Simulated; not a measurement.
# NiPt3: further runs on a relaxed guess, part 4 of 4

This session takes a relaxed cell of NiPt3 and sets out to compute bands, density of states and charges, tighten the relaxation and compute its phonons.

DFT PBE, scalar-relativistic, plane waves, PAW. The steps go on from the part before.

### Step 5. Phonons on a q mesh

The input, input.yaml:

```yaml
crystal:
  lattice:
    - [2.7461363163, 0.0, 0.0]
    - [-1.3730681581, 2.3782238121, 0.0]
    - [0.0, 0.0, 9.0356307719]
  atoms:
    - { symbol: Ni, position: [0.0, 0.0, 0.5], spin: 1.0 }
    - { symbol: Pt, position: [0.0, 0.0, 0.0], spin: 0.18 }
    - { symbol: Pt, position: [0.3333333333, 0.6666666667, 0.2678886885], spin: 0.27 }
    - { symbol: Pt, position: [0.3333333333, 0.6666666667, 0.7321113115], spin: 0.27 }
basis:
  ecutwfc: 420
kpoints:
  mp_grid: { grid: [18, 18, 6] }
hamiltonian:
  xc: pbe
scf:
  occupations: { method: gaussian, width: 0.2 }
output:
  eigenvalues: true
  populations: true
magnetization:
  spin_polarized: true
phonons:
  method: dfpt
  eigenvectors: true
  qmesh: [3, 3, 1]
  temperatures: { t_max: 1000, t_step: 100 }
  qpath:
    path:
      - [[0.0, 0.0, 0.0], [0.5, 0.0, 0.0], [0.33333333, 0.33333333, 0.0], [0.0, 0.0, 0.0], [0.0, 0.0, 0.5], [0.5, 0.0, 0.5], [0.33333333, 0.33333333, 0.5], [0.0, 0.0, 0.5]]
      - [[0.5, 0.0, 0.5], [0.5, 0.0, 0.0]]
      - [[0.33333333, 0.33333333, 0.5], [0.33333333, 0.33333333, 0.0]]
    npoints: 8
```

Command:

```
$ dft run input.yaml --threads 4 --pin off --max-ram 8192MiB --backend cpu --events-out ev --progress --plain --runs-dir out
```

Standard output:

```text
Warning: RAYON_NUM_THREADS=4 ignored (pool sized by the plan → 4); use --threads N
Engine: dft, aarch64-unknown-linux-gnu
Pseudopotentials: kind: paw
Pseudopotential: Ni, paw, valence charge 18, recommended cutoff 420 eV (normal), Ni.paw
Pseudopotential: Pt, paw, valence charge 18, recommended cutoff 420 eV (normal), Pt.paw
Functional definition: PBE
  parameter kappa = 0.804
  parameter beta = 0.06672455060314922
  exchange = pbe_x(kappa = kappa, mu = beta*pi^2/3)
  correlation = pbe_c(beta = beta)
Crystal: 4 atoms, lattice volume = 59.011 Å³
Basis set: ecut = 420 eV, 1165 PW (Γ), exchange–correlation on 40×40×128 points (8 copies of the dense FFT grid, shifted against one another)
Bands: 45, of which v1, the nominal top of the filled ones, is band 36 counted from 1 (35 counted from 0)
Symmetry: 12 space group operations
Space group: P-6m2 (ITA 187), of the structure as read, at distance tolerance 3.9e-5 Å
Magnetic group: BNS 187.209 (UNI 1439), of the structure as read, at distance tolerance 3.9e-5 Å
k-points: 148 of 1944 (time reversal used)
Non-local potential: Ni, projectors of the file, l = 0: 3, l = 1: 2, l = 2: 3, l = 3: 1
Non-local potential: Pt, projectors of the file, l = 0: 3, l = 1: 2, l = 2: 2, l = 3: 1
PAW form: soft (Blöchl's): semilocal exchange-correlation on the pseudo side does not see the compensation charge
PAW one-centre angular grid: Ni, 590 points (default); XC on 64 Gauss nodes
PAW one-centre angular grid: Pt, 590 points (default); XC on 64 Gauss nodes
Initial density: superposition of atomic densities (chi_scale 0.1, normalization cell)
Starting moments: Σ|m| = 1.72 μB on 4 of 4 sites
Initial wavefunctions: pseudopotential atomic-orbital guess
Functional: x = pbe(κ = 0.804, μ = 0.2195149727645171), c = pbe(β = 0.06672455060314922)
SCF 1 converged in 16 iterations: F = -43408.774254 eV  dr2 = 6.52e-9
a single point of the input's cell can leave the moments in the input for a lower state (scf.lower_state_search): this run first made a single point of its cell. This run's own SCFs start from the density of the state that the single point found, with the moments in the input. The single point stayed on the moments in the input.
Initial density: read from a saved state, or passed on in memory by an earlier SCF of this step, an earlier step, the calling program or the single point that the run made first
Stability of the state it starts from, as read at its close in the collinear treatment: not read negative (Ritz values of 1 − χ₀K, real part plus size of imaginary part, from 0.51 to 0.64, by its mixing steps under the symmetry group of the SCF that read it); its run was given moments
Starting moments: Σ|m| = 1.72 μB on 4 of 4 sites; this step starts from the density that it was given
iter 1 solved again at ethr=2.18e-8 eV; its pass at ethr=3.10e-3 eV (dr2=1.57e-5 eV) is discarded
SCF iter   1: F=—  HF=-43408.774247 eV  |F-HF|=—  |Δ(HF+E_count)|=         —  Δρ=7.65e-7 (↑4.53e-7 ↓7.65e-7)  dr2=4.02e-10  dr2_m=6.20e-11  M=1.522 μB ∫|m|=1.625 μB  β_m=0.65  ethr=2.18e-8  ⟨swp⟩=3.2  Hψ=82630  notcnv=0
eigensolver tolerance schedule: the retry pair's looser diagonalisation over-reported the residual by 39110.41 of it (diagonalisation noise at 0.38 of the residual, at the tolerance the schedule requests for it); recorded, not acted on — ethr = c·dr2/N_el stays at c = 1.0e-1
preconditioner: auto → none  [metal: Δε(μ)=0.002 eV  Ē_g=9.534 eV  σ=0.200 eV  W_gap=0.00  n_scr=4 (ndim 8)  ℏωp=30.6 eV  f_vac=0.000  D(μ)=7.64/eV (n_scr^D=108)]
SCF iter   2: F=—  HF=-43408.774254 eV  |F-HF|=—  |Δ(HF+E_count)|=   6.78e-6  Δρ=1.61e-6 (↑9.77e-7 ↓1.61e-6)  dr2=3.58e-9  dr2_m=6.50e-11  M=1.522 μB ∫|m|=1.625 μB  β_m=0.30  ethr=1.00e-12  ⟨swp⟩=3.0  Hψ=33896  notcnv=0
SCF iter   3: F=—  HF=-43408.774254 eV  |F-HF|=—  |Δ(HF+E_count)|=  6.62e-10  Δρ=2.95e-7 (↑2.47e-7 ↓2.95e-7)  dr2=1.57e-10  dr2_m=2.81e-12  M=1.522 μB ∫|m|=1.625 μB  β_m=0.23  ethr=1.00e-12  ⟨swp⟩=2.0  Hψ=24249  notcnv=0
SCF iter   4: F=—  HF=-43408.774254 eV  |F-HF|=—  |Δ(HF+E_count)|=  3.64e-11  Δρ=2.66e-7 (↑1.59e-7 ↓2.66e-7)  dr2=5.28e-11  dr2_m=3.52e-12  M=1.522 μB ∫|m|=1.625 μB  β_m=0.33  ethr=1.00e-12  ⟨swp⟩=1.0  Hψ=13320  notcnv=0
SCF iter   5: F=—  HF=-43408.774254 eV  |F-HF|=—  |Δ(HF+E_count)|=  3.64e-11  Δρ=1.07e-7 (↑6.09e-8 ↓1.07e-7)  dr2=6.16e-12  dr2_m=1.33e-12  M=1.522 μB ∫|m|=1.625 μB  β_m=0.62  ethr=1.00e-12  ⟨swp⟩=1.0  Hψ=13320  notcnv=0
SCF iter   6: F=—  HF=-43408.774254 eV  |F-HF|=—  |Δ(HF+E_count)|=    0.00e0  Δρ=3.94e-8 (↑3.94e-8 ↓3.29e-8)  dr2=1.39e-12  dr2_m=2.94e-13  M=1.522 μB ∫|m|=1.625 μB  β_m=0.54  ethr=1.00e-12  ⟨swp⟩=1.0  Hψ=13320  notcnv=0
SCF iter   7: F=—  HF=-43408.774254 eV  |F-HF|=—  |Δ(HF+E_count)|=  7.28e-12  Δρ=2.93e-8 (↑2.93e-8 ↓2.55e-8)  dr2=6.41e-13  dr2_m=2.18e-13  M=1.522 μB ∫|m|=1.625 μB  β_m=0.77  ethr=1.00e-12  ⟨swp⟩=1.0  Hψ=13320  notcnv=0
SCF iter   8: F=—  HF=-43408.774254 eV  |F-HF|=—  |Δ(HF+E_count)|=  7.28e-12  Δρ=2.39e-8 (↑2.39e-8 ↓1.52e-8)  dr2=4.70e-13  dr2_m=1.13e-13  M=1.522 μB ∫|m|=1.625 μB  β_m=0.81  ethr=1.00e-12  ⟨swp⟩=1.0  Hψ=13320  notcnv=0
SCF iter   9: F=-43408.774254 eV  HF=-43408.774254 eV  |F-HF|=7.28e-12  |Δ(HF+E_count)|=  7.28e-12  Δρ=5.12e-8 (↑9.01e-9 ↓5.12e-8)  dr2=2.81e-12  dr2_m=2.64e-13  M=1.522 μB ∫|m|=1.625 μB  ethr=1.00e-12  ⟨swp⟩=3.0  Hψ=47984  notcnv=0
SCF 2 converged in 9 iterations: F = -43408.774254 eV  dr2 = 2.81e-12
phonons: the bands overlap, so this run is a metal and interpolates without the dipole-dipole term. If the crystal is really an insulator or semiconductor, its LO-TO splitting is missing
NSCF: frozen V_eff on 148 k-points
WARN: eigensolver did not converge (σ=↑ k=20): 1 band(s) unlocked after 20 sweeps at ethr=2.00e-12 eV (storage-precision floor; scheduled 1.00e-12 eV) (lowest unlocked band 44, counted from 0; max residual 3.10e-6 eV among the unlocked bands, 3.10e-6 eV over every band; other slots of this pass that fall short are told together in one closing line; warning suppressed until the next SCF loop or pass starts)
WARN: eigensolver did not converge in 6 slots of this pass, the one above among them; of largest residual over every band (σ=↓ k=29): 1 band(s) unlocked (lowest unlocked band 44, counted from 0; max residual 1.02e-5 eV among the unlocked bands, 1.02e-5 eV over every band); of lowest unlocked band (σ=↑ k=20): band 44
NSCF: frozen V_eff on 524 k-points
DFPT response loops at q = (0, 0, 0) (fractional): preconditioner auto → Kerker (q_TF=auto, 2.820 Å⁻¹) (partly filled bands, converged f_vac=0.000); β = 1.00, the filter's whole step (`scf.mixing.beta` (0.30) is not read by the response loops under this deck's `scf.mixing.preconditioner`; to damp them name `kerker` or `kerker_dos`, under which they read `scf.mixing.beta`, and type it under 1.00, their step now; both keys bind the ground state too); Broyden in place of MSR1
NSCF: frozen V_eff on 2052 k-points
NSCF: frozen V_eff on 2052 k-points
DFPT response loops at q = (0, 0.3333333333333333, 0) (fractional): mixed as the last ones told, above
phonons.qmesh, q = [0.0000, 0.3333, 0.0000]: its response loops start from zero, take more passes and end by a threshold: the memory limit or budget leaves too little room for the subspace of the ground state's own states beside the solves, or none could be made (phonons.method)
```

Run time: 49 min. Hardware: 4 threads of Arm Neoverse V1, shared host.

It was stopped at the time limit.

### Step 6. Zone-centre modes

Changes to input.yaml since step 5:

```diff
@@ -26,9 +26 @@
   eigenvectors: true
-  qmesh: [3, 3, 1]
-  temperatures: { t_max: 1000, t_step: 100 }
-  qpath:
-    path:
-      - [[0.0, 0.0, 0.0], [0.5, 0.0, 0.0], [0.33333333, 0.33333333, 0.0], [0.0, 0.0, 0.0], [0.0, 0.0, 0.5], [0.5, 0.0, 0.5], [0.33333333, 0.33333333, 0.5], [0.0, 0.0, 0.5]]
-      - [[0.5, 0.0, 0.5], [0.5, 0.0, 0.0]]
-      - [[0.33333333, 0.33333333, 0.5], [0.33333333, 0.33333333, 0.0]]
-    npoints: 8
```

Command:

```
$ dft run input.yaml --threads 4 --pin off --max-ram 8192MiB --backend cpu --events-out ev --progress --plain --runs-dir out
```

Standard output:

```text
Warning: RAYON_NUM_THREADS=4 ignored (pool sized by the plan → 4); use --threads N
Engine: dft, aarch64-unknown-linux-gnu
Pseudopotentials: kind: paw
Pseudopotential: Ni, paw, valence charge 18, recommended cutoff 420 eV (normal), Ni.paw
Pseudopotential: Pt, paw, valence charge 18, recommended cutoff 420 eV (normal), Pt.paw
Functional definition: PBE
  parameter kappa = 0.804
  parameter beta = 0.06672455060314922
  exchange = pbe_x(kappa = kappa, mu = beta*pi^2/3)
  correlation = pbe_c(beta = beta)
Crystal: 4 atoms, lattice volume = 59.011 Å³
Basis set: ecut = 420 eV, 1165 PW (Γ), exchange–correlation on 40×40×128 points (8 copies of the dense FFT grid, shifted against one another)
Bands: 45, of which v1, the nominal top of the filled ones, is band 36 counted from 1 (35 counted from 0)
Symmetry: 12 space group operations
Space group: P-6m2 (ITA 187), of the structure as read, at distance tolerance 3.9e-5 Å
Magnetic group: BNS 187.209 (UNI 1439), of the structure as read, at distance tolerance 3.9e-5 Å
k-points: 148 of 1944 (time reversal used)
Non-local potential: Ni, projectors of the file, l = 0: 3, l = 1: 2, l = 2: 3, l = 3: 1
Non-local potential: Pt, projectors of the file, l = 0: 3, l = 1: 2, l = 2: 2, l = 3: 1
PAW form: soft (Blöchl's): semilocal exchange-correlation on the pseudo side does not see the compensation charge
PAW one-centre angular grid: Ni, 590 points (default); XC on 64 Gauss nodes
PAW one-centre angular grid: Pt, 590 points (default); XC on 64 Gauss nodes
Initial density: superposition of atomic densities (chi_scale 0.1, normalization cell)
Starting moments: Σ|m| = 1.72 μB on 4 of 4 sites
Initial wavefunctions: pseudopotential atomic-orbital guess
Functional: x = pbe(κ = 0.804, μ = 0.2195149727645171), c = pbe(β = 0.06672455060314922)
SCF 1 converged in 16 iterations: F = -43408.774254 eV  dr2 = 6.52e-9
a single point of the input's cell can leave the moments in the input for a lower state (scf.lower_state_search): this run first made a single point of its cell. This run's own SCFs start from the density of the state that the single point found, with the moments in the input. The single point stayed on the moments in the input.
k-points: 524 of 1944 (irreducible under 2 space group operations, time reversal used)
Initial density: read from a saved state, or passed on in memory by an earlier SCF of this step, an earlier step, the calling program or the single point that the run made first
Stability of the state it starts from, as read at its close in the collinear treatment: not read negative (Ritz values of 1 − χ₀K, real part plus size of imaginary part, from 0.51 to 0.64, by its mixing steps under the symmetry group of the SCF that read it); its run was given moments
Starting moments: Σ|m| = 1.72 μB on 4 of 4 sites; this step starts from the density that it was given
iter 1 solved again at ethr=2.06e-8 eV; its pass at ethr=3.10e-3 eV (dr2=1.48e-5 eV) is discarded
SCF iter   1: F=—  HF=-43408.774247 eV  |F-HF|=—  |Δ(HF+E_count)|=         —  Δρ=6.68e-7 (↑4.56e-7 ↓6.68e-7)  dr2=3.20e-10  dr2_m=4.75e-11  M=1.522 μB ∫|m|=1.625 μB  β_m=0.65  ethr=2.06e-8  ⟨swp⟩=3.2  Hψ=291795  notcnv=0
eigensolver tolerance schedule: the retry pair's looser diagonalisation over-reported the residual by 46318.57 of it (diagonalisation noise at 0.44 of the residual, at the tolerance the schedule requests for it); recorded, not acted on — ethr = c·dr2/N_el stays at c = 1.0e-1
preconditioner: auto → none  [metal: Δε(μ)=0.002 eV  Ē_g=9.534 eV  σ=0.200 eV  W_gap=0.00  n_scr=4 (ndim 8)  ℏωp=30.6 eV  f_vac=0.000  D(μ)=7.64/eV (n_scr^D=108)]
SCF iter   2: F=—  HF=-43408.774254 eV  |F-HF|=—  |Δ(HF+E_count)|=   6.87e-6  Δρ=1.43e-6 (↑9.07e-7 ↓1.43e-6)  dr2=2.48e-9  dr2_m=4.48e-11  M=1.522 μB ∫|m|=1.625 μB  β_m=0.30  ethr=1.00e-12  ⟨swp⟩=3.0  Hψ=119855  notcnv=0
SCF iter   3: F=—  HF=-43408.774254 eV  |F-HF|=—  |Δ(HF+E_count)|=  5.68e-10  Δρ=2.77e-7 (↑2.26e-7 ↓2.77e-7)  dr2=1.34e-10  dr2_m=2.27e-12  M=1.522 μB ∫|m|=1.625 μB  β_m=0.23  ethr=1.00e-12  ⟨swp⟩=2.0  Hψ=85679  notcnv=0
SCF iter   4: F=—  HF=-43408.774254 eV  |F-HF|=—  |Δ(HF+E_count)|=  1.46e-11  Δρ=2.42e-7 (↑1.47e-7 ↓2.42e-7)  dr2=4.29e-11  dr2_m=2.96e-12  M=1.522 μB ∫|m|=1.625 μB  β_m=0.33  ethr=1.00e-12  ⟨swp⟩=1.0  Hψ=47160  notcnv=0
SCF iter   5: F=—  HF=-43408.774254 eV  |F-HF|=—  |Δ(HF+E_count)|=  2.18e-11  Δρ=1.01e-7 (↑6.35e-8 ↓1.01e-7)  dr2=6.41e-12  dr2_m=1.07e-12  M=1.522 μB ∫|m|=1.625 μB  β_m=0.62  ethr=1.00e-12  ⟨swp⟩=1.0  Hψ=47160  notcnv=0
SCF iter   6: F=—  HF=-43408.774254 eV  |F-HF|=—  |Δ(HF+E_count)|=  1.46e-11  Δρ=3.59e-8 (↑3.59e-8 ↓2.92e-8)  dr2=1.33e-12  dr2_m=2.77e-13  M=1.522 μB ∫|m|=1.625 μB  β_m=0.59  ethr=1.00e-12  ⟨swp⟩=1.0  Hψ=47160  notcnv=0
SCF iter   7: F=—  HF=-43408.774254 eV  |F-HF|=—  |Δ(HF+E_count)|=  7.28e-12  Δρ=3.00e-8 (↑3.00e-8 ↓2.44e-8)  dr2=8.06e-13  dr2_m=2.24e-13  M=1.522 μB ∫|m|=1.625 μB  β_m=0.79  ethr=1.00e-12  ⟨swp⟩=1.0  Hψ=47160  notcnv=0
SCF iter   8: F=—  HF=-43408.774254 eV  |F-HF|=—  |Δ(HF+E_count)|=  7.28e-12  Δρ=2.53e-8 (↑2.53e-8 ↓1.71e-8)  dr2=6.46e-13  dr2_m=8.37e-14  M=1.522 μB ∫|m|=1.625 μB  β_m=0.70  ethr=1.00e-12  ⟨swp⟩=1.0  Hψ=47160  notcnv=0
SCF iter   9: F=—  HF=-43408.774254 eV  |F-HF|=—  |Δ(HF+E_count)|=    0.00e0  Δρ=1.37e-7 (↑2.18e-8 ↓1.37e-7)  dr2=1.97e-11  dr2_m=1.96e-12  M=1.522 μB ∫|m|=1.625 μB  β_m=0.66  ethr=1.00e-12  ⟨swp⟩=1.0  Hψ=47160  notcnv=0
SCF iter  10: F=—  HF=-43408.774254 eV  |F-HF|=—  |Δ(HF+E_count)|=  7.28e-12  Δρ=1.35e-7 (↑2.13e-8 ↓1.35e-7)  dr2=2.01e-11  dr2_m=2.10e-12  M=1.522 μB ∫|m|=1.625 μB  β_m=0.83  ethr=1.00e-12  ⟨swp⟩=1.0  Hψ=47160  notcnv=0
SCF iter  11: F=-43408.774254 eV  HF=-43408.774254 eV  |F-HF|=2.18e-11  |Δ(HF+E_count)|=  7.28e-12  Δρ=4.93e-8 (↑8.62e-9 ↓4.93e-8)  dr2=2.87e-12  dr2_m=2.94e-13  M=1.522 μB ∫|m|=1.625 μB  ethr=1.00e-12  ⟨swp⟩=2.9  Hψ=143003  notcnv=0
SCF 2 converged in 11 iterations: F = -43408.774254 eV  dr2 = 2.87e-12
DFPT response loops at Γ: preconditioner auto → Kerker (q_TF=auto, 2.820 Å⁻¹) (partly filled bands, converged f_vac=0.000); β = 1.00, the filter's whole step (`scf.mixing.beta` (0.30) is not read by the response loops under this deck's `scf.mixing.preconditioner`; to damp them name `kerker` or `kerker_dos`, under which they read `scf.mixing.beta`, and type it under 1.00, their step now; both keys bind the ground state too); Broyden in place of MSR1
the response loops of the zone centre start from zero, take more passes and end by a threshold: the memory limit or budget leaves too little room for the subspace of the ground state's own states beside the solves, or none could be made (phonons.method)
```

Run time: 16 min. Hardware: 4 threads of Arm Neoverse V1, shared host.

Time ran out before the run ended; nothing from it is used below.

### Step 7. What came out

What follows sums up all 4 parts.

| quantity | value |
| --- | --- |
| gap | none (metal) |
| states at the Fermi level | 7.78 per eV per cell |
| Bader charges | Ni +0.35, Pt -0.16 to -0.03 e |

What this shows: Bands cross the Fermi level: a metal at this level of theory. Of the projected weight within 0.25 eV of the Fermi level, the largest part is Pt 5d (57 %) and Ni 3d (40 %). Bader charges go up to 0.4 e. Spin-orbit coupling is left out, which matters for the bands of Pt. Other magnetic orders were not searched.
